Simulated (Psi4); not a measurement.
# CH2ClI (chloroiodomethane): PBE0/def2-TZVPD (density fitting, core potential, sweep point 4)

Aim: the vertical ionisation energy of CH2ClI (chloroiodomethane) at PBE0/def2-TZVPD (density fitting, core potential, sweep point 4), from 2 runs. 

Program for the calculation: Psi4 1.11.

4 further runs of the same task are left out: 4 set aside as unsound or not needed.

## 1. The molecule

CH2ClI: 5 atoms, total charge 0, spin state singlet. As SMILES, `ClCI`. Geometry: relaxed at PBE0-D4/def2-TZVP.

Bond lengths: Cl1–C2 1.754 Å, C2–I3 2.135 Å, C2–H4 1.085 Å, C2–H5 1.085 Å. Angles: Cl1–C2–I3 113.9°, Cl1–C2–H4 109.1°, Cl1–C2–H5 109.1°, I3–C2–H4 106.6°, I3–C2–H5 106.6°, H4–C2–H5 111.6°.

## 2. The energy at PBE0/def2-TZVPD (density fitting, core potential, sweep point 4)

input.in reads:

```
memory 1.6 GB

molecule {
  0 1
  Cl    -2.80068750     0.36615333     1.64037676
  C     -0.11457409     0.19301663    -0.29307762
  I      2.93638873    -1.89048202     1.32823180
  H      0.58727019     2.08822296    -0.63462672
  H     -0.60835953    -0.75691090    -2.04090421
  units au
  symmetry c1
}

set reference rks
set puream true
set scf_type df
set dft_radial_points 50
set dft_spherical_points 194

e_tot = energy('pbe0/def2-TZVPD')
```

Command:

```
$ psi4 -i input.in -o input.out -n 1
```

input.out, cut to the lines that bear on the results:

```text
[...]
    !!!  WARNING: ECP capability is in beta. Please check occupations closely.  !!!
[...]
  Running in c1 symmetry.
[...]
  Nuclear repulsion =  160.591349074183597
[...]
  Multiplicity = 1
[...]
  Nalpha       = 25
  Nbeta        = 25
[...]
    Number of basis functions: 160
[...]
   @DF-RKS iter   1:  -796.05201478699564   -1.22949e+00   8.52298e-03 ADIIS/DIIS
[...]
   @DF-RKS iter  10:  -797.05380123820760   -8.39830e-08   7.91486e-07 DIIS
[...]
    Orbital Energies [Eh]
    ---------------------
    Doubly Occupied:
       1A   -101.719685     2A    -10.335479     3A     -9.545359
       4A     -7.279968     5A     -7.271100     6A     -7.270704
       7A     -6.908530     8A     -4.923757     9A     -4.911763
      10A     -4.911386    11A     -1.950705    12A     -1.946833
      13A     -1.946503    14A     -1.936048    15A     -1.936040
      16A     -0.908063    17A     -0.757769    18A     -0.663164
      19A     -0.504237    20A     -0.468039    21A     -0.424294
      22A     -0.334300    23A     -0.325131    24A     -0.283106
      25A     -0.281610
[...]
  @DF-RKS Final Energy:  -797.05380123820760
   => Energetics <=
    Nuclear Repulsion Energy =            160.5913490741835972
    One-Electron Energy =               -1525.6829684434183037
    Two-Electron Energy =                 610.8452847792077591
    DFT Exchange-Correlation Energy =     -42.8074666481806574
    Empirical Dispersion Energy =           0.0000000000000000
    VV10 Nonlocal Energy =                  0.0000000000000000
    Total Energy =                       -797.0538012382075976
[...]
 Multipole Moments:
 ------------------------------------------------------------------------------------
     Multipole            Electronic (a.u.)      Nuclear  (a.u.)        Total (a.u.)
 ------------------------------------------------------------------------------------
 L = 1.  Multiply by 2.5417464519 to convert [e a0] to [Debye]
 Dipole X            :         52.6815151          -52.6038007            0.0777144
 Dipole Y            :        -24.7570115           24.9717911            0.2147797
 Dipole Z            :          5.2974149           -5.7980281           -0.5006132
 Magnitude           :                                                    0.5502576
[...]
```

Run time: 9 s. Hardware: 1 thread of Intel Xeon at 2.70GHz, shared host; peak memory 0.49 GiB.

## 3. The doublet cation at the same level

input.in reads:

```
memory 1600 MB

molecule system {
  1 2
  Cl    -2.80068750     0.36615333     1.64037676
  C     -0.11457409     0.19301663    -0.29307762
  I      2.93638873    -1.89048202     1.32823180
  H      0.58727019     2.08822296    -0.63462672
  H     -0.60835953    -0.75691090    -2.04090421
  units au
  symmetry c1
}

set {
  basis def2-TZVPD
  reference uks
  puream true
  scf_type df
  dft_radial_points 50
  dft_spherical_points 194
  maxiter 100
}

result, w = energy("pbe0", return_wfn=True)
print_variables()
```

Command:

```
$ psi4 -n 1 input.in input.out
```

input.out, cut to the lines that bear on the results:

```text
[...]
    !!!  WARNING: ECP capability is in beta. Please check occupations closely.  !!!
[...]
  Running in c1 symmetry.
[...]
  Nuclear repulsion =  160.591349074183597
[...]
  Multiplicity = 2
[...]
  Nalpha       = 25
  Nbeta        = 24
[...]
    Number of basis functions: 160
[...]
   @DF-UKS iter   1:  -795.36346285054196   -5.40935e-01   9.30293e-03 DIIS/ADIIS
[...]
   @DF-UKS iter  11:  -796.68987269791660   -1.95598e-07   7.76069e-07 DIIS
[...]
   @S^2 Observed:                7.541785119E-01
[...]
    Orbital Energies [Eh]
    ---------------------
    Alpha Occupied:
       1A   -101.915142     2A    -10.555356     3A     -9.739549
       4A     -7.474647     5A     -7.465098     6A     -7.464870
       7A     -7.207172     8A     -5.223434     9A     -5.215231
      10A     -5.203674    11A     -2.251301    12A     -2.250315
      13A     -2.240258    14A     -2.234087    15A     -2.232310
      16A     -1.111734    17A     -1.018701    18A     -0.896699
      19A     -0.721458    20A     -0.671809    21A     -0.653615
      22A     -0.584096    23A     -0.548260    24A     -0.521256
      25A     -0.519463
    Alpha Virtual:
[...]
  @DF-UKS Final Energy:  -796.68987269791660
   => Energetics <=
    Nuclear Repulsion Energy =            160.5913490741835972
    One-Electron Energy =               -1513.4635129327739378
    Two-Electron Energy =                 598.7636191995909485
    DFT Exchange-Correlation Energy =     -42.5813280389173201
    Empirical Dispersion Energy =           0.0000000000000000
    VV10 Nonlocal Energy =                  0.0000000000000000
    Total Energy =                       -796.6898726979165986
[...]
 Multipole Moments:
 ------------------------------------------------------------------------------------
     Multipole            Electronic (a.u.)      Nuclear  (a.u.)        Total (a.u.)
 ------------------------------------------------------------------------------------
 L = 1.  Multiply by 2.5417464519 to convert [e a0] to [Debye]
 Dipole X            :         52.8023581          -52.6038007            0.1985574
 Dipole Y            :        -24.7426588           24.9717911            0.2291324
 Dipole Z            :          5.1618019           -5.7980281           -0.6362262
 Magnitude           :                                                    0.7047769
[...]
```

Wall time 13 s (1 thread of Intel Xeon at 2.70GHz, shared host); peak memory 0.49 GiB.

## 4. Results

Level: PBE0/def2-TZVPD (density fitting, core potential, sweep point 4).

| quantity | value |
| --- | --- |
| singlet CH2ClI: total energy | -797.05380 Eh |
| singlet CH2ClI: dipole moment | 1.40 D |
| singlet CH2ClI: HOMO energy | -7.66 eV |
| singlet CH2ClI: LUMO energy | -1.52 eV |
| singlet CH2ClI: HOMO–LUMO gap | 6.15 eV |
| doublet cation: total energy | -796.68987 Eh |
| doublet cation: HOMO energy (highest over α and β) | -14.03 eV |
| doublet cation: LUMO energy (lowest over α and β) | -12.10 eV |
| doublet cation: ⟨S²⟩ | 0.754 |
| vertical ionisation energy (to the doublet cation) | 9.903 eV |

In words: Removing an electron at fixed nuclei costs 9.90 eV (955 kJ/mol). −ε(HOMO) before ionisation, 7.66 eV, is 2.24 eV below this ionisation energy.
